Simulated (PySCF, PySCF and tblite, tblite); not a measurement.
# C₆H₁₁FO: conformers and averaged spectra, part 2 of 4

PySCF and tblite. Atoms count from 0. The steps go on from the part before.

### Step 4. GFN2-xTB relaxation, conformer 5

The job: settings as JSON, then the geometry in Å.

```
{"job": {"xc": "GFN2-xTB", "basis": "xTB", "kind": "relax"}, "charge": 0, "multiplicity": 1}
C      2.526000    -0.992700     0.988600
O      1.174500    -0.535100     0.786000
C      0.496400    -1.333800    -0.074500
C     -0.629900    -0.921600    -0.706600
C     -1.308700     0.416000    -0.561600
C     -1.719100     0.735600     0.868200
C     -0.470600     1.553700    -1.171700
F     -0.310700     1.343000    -2.501300
H      3.067600    -1.015700     0.040800
H      3.015400    -0.285200     1.661900
H      2.527100    -1.979900     1.460000
H      0.896300    -2.322600    -0.232000
H     -1.108700    -1.624800    -1.376500
H     -2.227000     0.348800    -1.162500
H     -2.352700     1.637200     0.900400
H     -0.850300     0.933800     1.522800
H     -2.282400    -0.085900     1.315200
H     -0.976700     2.509400    -1.050300
H      0.523700     1.629100    -0.714400
```

The program printed:

```text
step      E/eV     max force
  0    -740.71543    2.066
  1    -740.76412    1.606
  2    -740.78674    0.239
  3    -740.79083    0.162
  4    -740.79966    0.197
  5    -740.80333    0.202
  6    -740.80758    0.106
  7    -740.80939    0.095
  8    -740.81173    0.116
  9    -740.81453    0.139
 10    -740.81764    0.132
 11    -740.82006    0.099
 12    -740.82189    0.094
 13    -740.82352    0.115
 14    -740.82517    0.111
 15    -740.82655    0.076
 16    -740.82764    0.082
 17    -740.82877    0.104
 18    -740.83017    0.115
 19    -740.83187    0.091
 20    -740.83369    0.101
 21    -740.83532    0.102
 22    -740.83652    0.069
 23    -740.83733    0.058
 24    -740.83797    0.053
 25    -740.83855    0.053
 26    -740.83901    0.058
 27    -740.83931    0.051
 28    -740.83951    0.030
 29    -740.83951    0.030
 30    -740.83960    0.026
 31    -740.83987    0.025
 32    -740.83995    0.029
 33    -740.84016    0.027
 34    -740.84029    0.033
 35    -740.84041    0.026
 36    -740.84052    0.024
 37    -740.84065    0.031
 38    -740.84074    0.022
 39    -740.84079    0.018
 40    -740.84083    0.017
 41    -740.84088    0.018
 42    -740.84094    0.021
 43    -740.84100    0.021
 44    -740.84107    0.021
 45    -740.84114    0.024
 46    -740.84124    0.025
 47    -740.84135    0.025
 48    -740.84144    0.019
 49    -740.84151    0.017
 50    -740.84157    0.021
 51    -740.84164    0.020
 52    -740.84171    0.017
 53    -740.84177    0.016
 54    -740.84181    0.015
 55    -740.84185    0.015
 56    -740.84190    0.017
 57    -740.84195    0.016
 58    -740.84199    0.014
 59    -740.84203    0.014
 60    -740.84205    0.011
 61    -740.84207    0.011
 62    -740.84208    0.008
 63    -740.84209    0.006
 64    -740.84210    0.008
 65    -740.84210    0.008
 66    -740.84211    0.006
 67    -740.84212    0.007
 68    -740.84213    0.009
 69    -740.84214    0.010
 70    -740.84216    0.010
 71    -740.84217    0.007
 72    -740.84217    0.007
 73    -740.84218    0.009
 74    -740.84219    0.008
 75    -740.84220    0.007
 76    -740.84220    0.006
 77    -740.84221    0.007
 78    -740.84222    0.008
 79    -740.84223    0.009
 80    -740.84224    0.009
 81    -740.84226    0.010
 82    -740.84228    0.015
 83    -740.84232    0.020
 84    -740.84236    0.019
 85    -740.84240    0.014
 86    -740.84243    0.012
 87    -740.84246    0.013
 88    -740.84249    0.013
 89    -740.84251    0.010
 90    -740.84252    0.009
 91    -740.84254    0.009
 92    -740.84256    0.010
 93    -740.84258    0.009
 94    -740.84259    0.009
 95    -740.84260    0.007
 96    -740.84261    0.006
 97    -740.84262    0.007
 98    -740.84263    0.005
 99    -740.84263    0.006
100    -740.84264    0.006
101    -740.84264    0.006
102    -740.84265    0.006
103    -740.84265    0.006
104    -740.84266    0.006
105    -740.84267    0.006
106    -740.84267    0.005
107    -740.84268    0.004
108    -740.84268    0.004
109    -740.84268    0.004
110    -740.84269    0.003
```

Gain 0.127 eV; displacement 0.13 Å root mean square.

### Step 5. Shieldings, conformer 1: PBE0/pcSseg-1

The job: settings as JSON, then the geometry in Å.

```
{"job": {"xc": "PBE0", "basis": "pcSseg-1", "kind": "nmr", "pop": true}, "charge": 0, "multiplicity": 1}
C      3.249776     0.238450     0.366341
O      1.866837    -0.017379     0.362020
C      1.152236     0.626143    -0.601348
C     -0.167483     0.531469    -0.701672
C     -1.028759    -0.267972     0.230990
C     -2.089706     0.617676     0.886533
C     -1.693969    -1.405855    -0.545715
F     -2.383208    -2.238415     0.304432
H      3.459504     1.298836     0.544292
H      3.668277    -0.351684     1.179634
H      3.715369    -0.064397    -0.578004
H      1.728292     1.228949    -1.295616
H     -0.669099     1.064734    -1.493643
H     -0.394228    -0.708441     1.004488
H     -2.731379     0.018386     1.527808
H     -2.705173     1.098179     0.128145
H     -1.615086     1.388379     1.488431
H     -2.422951    -1.023182    -1.268227
H     -0.949055    -2.024626    -1.056270
```

The program printed:

```text
coarse grid: 15512 points
cycle   1  E = -409.6311360129  dE =  9.072e-01  |g| = 6.671e-01  |ddm| = 3.677e+00
cycle   2  E = -409.5759683996  dE =  5.517e-02  |g| = 8.966e-01  |ddm| = 1.254e+00
cycle   3  E = -409.7144219133  dE = -1.385e-01  |g| = 8.901e-02  |ddm| = 7.526e-01
cycle   4  E = -409.7155661817  dE = -1.144e-03  |g| = 4.367e-02  |ddm| = 8.816e-02
cycle   5  E = -409.7159398005  dE = -3.736e-04  |g| = 1.477e-02  |ddm| = 4.478e-02
cycle   6  E = -409.7159880349  dE = -4.823e-05  |g| = 3.968e-03  |ddm| = 1.506e-02
cycle   7  E = -409.7159916746  dE = -3.640e-06  |g| = 8.045e-04  |ddm| = 3.416e-03
final grid: 149152 points
cycle   8  E = -409.7814751055  dE = -4.013e-05  |g| = 1.209e-02  |ddm| = 3.038e-02
cycle   9  E = -409.7814470085  dE =  2.810e-05  |g| = 1.743e-02  |ddm| = 1.950e-02
cycle  10  E = -409.7815035557  dE = -5.655e-05  |g| = 2.338e-03  |ddm| = 1.286e-02
cycle  11  E = -409.7815047974  dE = -1.242e-06  |g| = 3.167e-04  |ddm| = 2.235e-03
cycle  12  E = -409.7815048143  dE = -1.690e-08  |g| = 1.630e-04  |ddm| = 3.556e-04
cycle  13  E = -409.7815048204  dE = -6.092e-09  |g| = 2.574e-05  |ddm| = 1.432e-04
cycle  14  E = -409.7815048205  dE = -1.364e-10  |g| = 1.001e-05  |ddm| = 2.869e-05
converged SCF energy = -409.7815048205

GIAO shielding tensors (ppm)
atom      isotropic    diamagn.    paramagn.     s11        s22        s33       span
  0 C      126.733     241.566    -114.833     94.755    101.015    184.428     89.674
  1 O      242.594     401.994    -159.399    131.201    293.489    303.093    171.892
  2 C       32.710     253.828    -221.118    -60.371     68.559     89.941    150.313
  3 C       73.901     258.812    -184.910    -30.171    104.313    147.562    177.732
  4 C      152.220     244.175     -91.956    132.820    156.611    167.228     34.407
  5 C      166.489     247.128     -80.638    151.629    161.773    186.066     34.437
  6 C       95.938     244.776    -148.838     60.014     82.264    145.536     85.522
  7 F      417.487     470.650     -53.162    379.999    417.420    455.042     75.043
  8 H       28.033      27.693       0.340     24.293     25.854     33.950      9.657
  9 H       27.725      27.869      -0.144     23.832     25.781     33.563      9.731
 10 H       28.017      27.609       0.408     24.352     25.797     33.903      9.551
 11 H       25.606      32.323      -6.717     23.063     25.274     28.482      5.419
 12 H       27.543      34.023      -6.480     25.730     26.558     30.341      4.611
 13 H       28.497      33.087      -4.590     24.434     27.595     33.462      9.028
 14 H       29.980      29.378       0.602     25.297     28.423     36.218     10.921
 15 H       31.141      30.533       0.608     27.744     28.767     36.912      9.168
 16 H       30.689      30.351       0.338     26.121     29.050     36.895     10.773
 17 H       27.590      30.357      -2.767     23.266     28.716     30.790      7.524
 18 H       27.100      30.343      -3.243     22.768     28.905     29.627      6.859
```

Run time: 27 s. Hardware: 1 thread of Arm Neoverse V1, shared host; peak memory 0.78 GiB.

This run: HOMO -6.50 eV, LUMO 0.61 eV; dipole 3.48 D.

### Step 6. Shieldings, conformer 2: PBE0/pcSseg-1

The job: settings as JSON, then the geometry in Å.

```
{"job": {"xc": "PBE0", "basis": "pcSseg-1", "kind": "nmr", "pop": false}, "charge": 0, "multiplicity": 1}
C      3.246020    -0.163971    -0.100686
O      1.848724    -0.210368    -0.248448
C      1.139196    -0.294644     0.910355
C     -0.181151    -0.176304     0.956324
C     -1.041939     0.105269    -0.240323
C     -2.004370    -1.053592    -0.505159
C     -1.843436     1.389130    -0.021589
F     -1.010418     2.476394     0.086527
H      3.661923    -0.161406    -1.106648
H      3.560734     0.745313     0.422597
H      3.620158    -1.038032     0.444198
H      1.718724    -0.485337     1.807956
H     -0.681956    -0.278483     1.906187
H     -0.389207     0.246867    -1.105593
H     -2.619624    -0.850621    -1.378766
H     -2.657860    -1.208189     0.351016
H     -1.443523    -1.967519    -0.680305
H     -2.509717     1.589872    -0.867568
H     -2.422083     1.344869     0.907694
```

The program printed:

```text
coarse grid: 15512 points
cycle   1  E = -409.6274033568  dE =  9.123e-01  |g| = 6.708e-01  |ddm| = 3.683e+00
cycle   2  E = -409.5707599813  dE =  5.664e-02  |g| = 9.049e-01  |ddm| = 1.264e+00
cycle   3  E = -409.7120053095  dE = -1.412e-01  |g| = 8.676e-02  |ddm| = 7.550e-01
cycle   4  E = -409.7130929035  dE = -1.088e-03  |g| = 4.242e-02  |ddm| = 8.489e-02
cycle   5  E = -409.7134417396  dE = -3.488e-04  |g| = 1.447e-02  |ddm| = 4.338e-02
cycle   6  E = -409.7134870204  dE = -4.528e-05  |g| = 4.116e-03  |ddm| = 1.474e-02
cycle   7  E = -409.7134909687  dE = -3.948e-06  |g| = 7.560e-04  |ddm| = 3.488e-03
final grid: 149152 points
cycle   8  E = -409.7798658590  dE = -4.404e-05  |g| = 1.217e-02  |ddm| = 3.309e-02
cycle   9  E = -409.7798380328  dE =  2.783e-05  |g| = 1.748e-02  |ddm| = 1.969e-02
cycle  10  E = -409.7798947000  dE = -5.667e-05  |g| = 2.311e-03  |ddm| = 1.280e-02
cycle  11  E = -409.7798959111  dE = -1.211e-06  |g| = 3.275e-04  |ddm| = 2.224e-03
cycle  12  E = -409.7798959291  dE = -1.797e-08  |g| = 1.739e-04  |ddm| = 3.737e-04
cycle  13  E = -409.7798959360  dE = -6.900e-09  |g| = 2.196e-05  |ddm| = 1.548e-04
cycle  14  E = -409.7798959361  dE = -9.425e-11  |g| = 9.930e-06  |ddm| = 2.662e-05
converged SCF energy = -409.7798959361

GIAO shielding tensors (ppm)
atom      isotropic    diamagn.    paramagn.     s11        s22        s33       span
  0 C      126.672     241.610    -114.938     94.741    101.023    184.251     89.510
  1 O      245.293     402.091    -156.798    136.015    295.944    303.921    167.906
  2 C       31.893     253.347    -221.455    -63.102     68.784     89.996    153.097
  3 C       69.581     258.347    -188.765    -29.772    100.019    138.497    168.269
  4 C      152.468     244.158     -91.690    135.821    150.508    171.073     35.252
  5 C      169.199     247.328     -78.130    153.757    164.396    189.443     35.686
  6 C       95.284     240.795    -145.510     58.335     82.545    144.974     86.639
  7 F      408.413     475.362     -66.949    375.678    396.115    453.446     77.767
  8 H       27.771      28.010      -0.239     23.895     25.768     33.651      9.755
  9 H       28.033      27.932       0.101     24.171     25.946     33.981      9.810
 10 H       28.061      27.474       0.586     24.481     25.852     33.849      9.368
 11 H       25.510      32.048      -6.538     23.123     25.069     28.339      5.216
 12 H       27.293      33.856      -6.564     25.983     26.181     29.714      3.730
 13 H       28.461      33.035      -4.573     24.888     28.089     32.407      7.519
 14 H       30.847      29.745       1.102     26.383     28.078     38.080     11.697
 15 H       31.187      30.319       0.868     27.428     29.221     36.911      9.483
 16 H       30.656      30.454       0.203     26.233     29.040     36.695     10.462
 17 H       27.030      29.094      -2.064     22.533     28.481     30.077      7.544
 18 H       27.540      29.695      -2.156     23.469     28.444     30.706      7.237
```

It took 25 s on 1 thread of Arm Neoverse V1, shared host; peak memory 0.87 GiB.

Key values: HOMO -6.34 eV, LUMO 0.81 eV; dipole 1.83 D.

### Step 7. Shieldings, conformer 3: PBE0/pcSseg-1

The job: settings as JSON, then the geometry in Å.

```
{"job": {"xc": "PBE0", "basis": "pcSseg-1", "kind": "nmr", "pop": false}, "charge": 0, "multiplicity": 1}
C      3.195238     0.306484     0.663588
O      1.793372     0.298344     0.557972
C      1.287920    -0.416575    -0.489105
C     -0.011272    -0.501866    -0.739558
C     -1.073346     0.161808     0.088714
C     -1.927705     1.092621    -0.773570
C     -1.951476    -0.896402     0.762573
F     -2.587772    -1.679867    -0.171415
H      3.661467     0.736005    -0.229761
H      3.434679     0.925109     1.526777
H      3.589923    -0.703253     0.821572
H      2.018083    -0.915545    -1.116890
H     -0.348773    -1.087677    -1.578961
H     -0.588780     0.733536     0.884745
H     -2.667777     1.605540    -0.162942
H     -2.444480     0.520598    -1.540741
H     -1.299154     1.835775    -1.257365
H     -1.351062    -1.572117     1.380000
H     -2.738888    -0.433267     1.366903
```

The program printed:

```text
coarse grid: 15512 points
cycle   1  E = -409.6305109504  dE =  9.025e-01  |g| = 6.664e-01  |ddm| = 3.678e+00
cycle   2  E = -409.5759530901  dE =  5.456e-02  |g| = 8.918e-01  |ddm| = 1.202e+00
cycle   3  E = -409.7140445365  dE = -1.381e-01  |g| = 7.990e-02  |ddm| = 7.123e-01
cycle   4  E = -409.7150366013  dE = -9.921e-04  |g| = 3.476e-02  |ddm| = 7.249e-02
cycle   5  E = -409.7152703003  dE = -2.337e-04  |g| = 1.216e-02  |ddm| = 3.391e-02
cycle   6  E = -409.7152980180  dE = -2.772e-05  |g| = 4.492e-03  |ddm| = 1.351e-02
cycle   7  E = -409.7153027698  dE = -4.752e-06  |g| = 6.772e-04  |ddm| = 3.966e-03
final grid: 149152 points
cycle   8  E = -409.7814902521  dE = -4.284e-05  |g| = 1.202e-02  |ddm| = 2.894e-02
cycle   9  E = -409.7814646473  dE =  2.560e-05  |g| = 1.701e-02  |ddm| = 1.912e-02
cycle  10  E = -409.7815188791  dE = -5.423e-05  |g| = 2.284e-03  |ddm| = 1.226e-02
cycle  11  E = -409.7815200445  dE = -1.165e-06  |g| = 3.380e-04  |ddm| = 2.138e-03
cycle  12  E = -409.7815200638  dE = -1.921e-08  |g| = 1.695e-04  |ddm| = 3.764e-04
cycle  13  E = -409.7815200701  dE = -6.298e-09  |g| = 2.477e-05  |ddm| = 1.490e-04
cycle  14  E = -409.7815200702  dE = -1.218e-10  |g| = 9.729e-06  |ddm| = 2.762e-05
converged SCF energy = -409.7815200702

GIAO shielding tensors (ppm)
atom      isotropic    diamagn.    paramagn.     s11        s22        s33       span
  0 C      126.849     241.538    -114.689     95.093    101.098    184.354     89.261
  1 O      246.558     402.065    -155.507    137.921    297.399    304.355    166.434
  2 C       35.063     253.934    -218.871    -55.948     72.097     89.041    144.989
  3 C       70.787     257.714    -186.928    -37.982     98.099    152.244    190.226
  4 C      152.227     244.765     -92.538    143.499    147.742    165.439     21.940
  5 C      167.785     247.065     -79.280    147.395    167.315    188.647     41.252
  6 C       95.005     243.222    -148.216     64.000     85.570    135.447     71.448
  7 F      436.673     473.828     -37.155    399.588    445.086    465.346     65.759
  8 H       28.057      27.682       0.374     24.363     25.881     33.926      9.563
  9 H       27.796      27.912      -0.116     23.915     25.823     33.651      9.736
 10 H       28.013      27.678       0.336     24.275     25.828     33.937      9.662
 11 H       25.619      32.373      -6.754     23.005     25.354     28.499      5.495
 12 H       26.699      33.583      -6.884     24.712     25.370     30.015      5.303
 13 H       28.951      33.437      -4.485     24.402     28.390     34.061      9.659
 14 H       30.700      29.786       0.915     26.605     27.551     37.946     11.341
 15 H       30.158      30.113       0.045     26.274     29.174     35.026      8.751
 16 H       30.759      30.387       0.373     26.177     29.381     36.721     10.544
 17 H       27.091      29.981      -2.891     22.514     28.046     30.712      8.198
 18 H       27.078      29.599      -2.521     22.621     27.427     31.186      8.565
```

It took 25 s on 1 thread of Arm Neoverse V1, shared host; peak memory 0.87 GiB.

This run: HOMO -6.38 eV, LUMO 0.78 eV; dipole 2.77 D.

### Step 8. Shieldings, conformer 4: PBE0/pcSseg-1

The job: settings as JSON, then the geometry in Å.

```
{"job": {"xc": "PBE0", "basis": "pcSseg-1", "kind": "nmr", "pop": false}, "charge": 0, "multiplicity": 1}
C      2.696420    -0.455020    -0.743590
O      1.348432    -0.275424    -0.382441
C      1.116219     0.662038     0.578587
C     -0.089993     0.944657     1.056485
C     -1.376318     0.302436     0.610426
C     -1.707313     0.678551    -0.836296
C     -1.291945    -1.218049     0.752594
F     -2.532068    -1.785629     0.565234
H      3.294995    -0.796364     0.107827
H      2.707891    -1.218355    -1.519690
H      3.130959     0.469391    -1.138898
H      1.993563     1.185247     0.944568
H     -0.158971     1.714311     1.807840
H     -2.187674     0.648305     1.258854
H     -2.625719     0.186557    -1.147000
H     -0.899012     0.366297    -1.492004
H     -1.837401     1.754232    -0.925949
H     -0.625798    -1.648748     0.001750
H     -0.966070    -1.505184     1.757687
```

The program printed:

```text
coarse grid: 15512 points
cycle   1  E = -409.6308781246  dE =  9.048e-01  |g| = 6.600e-01  |ddm| = 3.680e+00
cycle   2  E = -409.5787995730  dE =  5.208e-02  |g| = 8.797e-01  |ddm| = 1.197e+00
cycle   3  E = -409.7121278260  dE = -1.333e-01  |g| = 8.461e-02  |ddm| = 7.146e-01
cycle   4  E = -409.7131607541  dE = -1.033e-03  |g| = 4.147e-02  |ddm| = 8.195e-02
cycle   5  E = -409.7134896469  dE = -3.289e-04  |g| = 1.328e-02  |ddm| = 4.018e-02
cycle   6  E = -409.7135255960  dE = -3.595e-05  |g| = 4.410e-03  |ddm| = 1.411e-02
cycle   7  E = -409.7135302412  dE = -4.645e-06  |g| = 7.304e-04  |ddm| = 4.162e-03
final grid: 149152 points
cycle   8  E = -409.7795664606  dE = -4.521e-05  |g| = 1.201e-02  |ddm| = 3.236e-02
cycle   9  E = -409.7795394687  dE =  2.699e-05  |g| = 1.722e-02  |ddm| = 2.023e-02
cycle  10  E = -409.7795951800  dE = -5.571e-05  |g| = 2.217e-03  |ddm| = 1.265e-02
cycle  11  E = -409.7795962692  dE = -1.089e-06  |g| = 3.576e-04  |ddm| = 2.110e-03
cycle  12  E = -409.7795962925  dE = -2.335e-08  |g| = 1.707e-04  |ddm| = 4.304e-04
cycle  13  E = -409.7795962988  dE = -6.273e-09  |g| = 2.734e-05  |ddm| = 1.403e-04
cycle  14  E = -409.7795962989  dE = -1.492e-10  |g| = 9.858e-06  |ddm| = 2.991e-05
converged SCF energy = -409.7795962989

GIAO shielding tensors (ppm)
atom      isotropic    diamagn.    paramagn.     s11        s22        s33       span
  0 C      127.098     241.831    -114.733     94.749    101.710    184.835     90.086
  1 O      239.407     401.963    -162.556    138.775    282.297    297.149    158.373
  2 C       31.735     252.972    -221.238    -62.166     70.297     87.073    149.239
  3 C       74.048     257.800    -183.752    -29.913     98.143    153.914    183.827
  4 C      148.848     248.314     -99.466    133.063    150.548    162.933     29.871
  5 C      169.038     247.863     -78.825    159.992    161.142    185.981     25.989
  6 C       98.192     245.678    -147.486     61.774     82.819    149.982     88.208
  7 F      418.641     470.730     -52.089    380.703    416.261    458.957     78.254
  8 H       28.090      27.732       0.358     24.324     25.801     34.146      9.822
  9 H       27.783      28.213      -0.431     23.786     25.892     33.670      9.884
 10 H       28.089      27.808       0.281     24.324     25.842     34.099      9.775
 11 H       25.747      31.340      -5.592     23.033     25.872     28.338      5.305
 12 H       26.753      32.476      -5.723     24.196     27.075     28.988      4.792
 13 H       29.504      31.651      -2.148     26.142     27.515     34.854      8.712
 14 H       30.242      29.827       0.416     25.384     28.775     36.569     11.185
 15 H       30.235      31.561      -1.326     25.285     30.309     35.110      9.825
 16 H       30.686      30.296       0.390     26.787     28.127     37.144     10.357
 17 H       26.606      31.151      -4.545     20.751     26.846     32.222     11.471
 18 H       27.076      30.435      -3.359     22.557     29.075     29.596      7.039
```

Wall time 26 s (1 thread of Arm Neoverse V1, shared host); peak memory 0.86 GiB.

Key values: HOMO -6.54 eV, LUMO 0.56 eV; dipole 3.62 D.

[end of part 2 of 4]
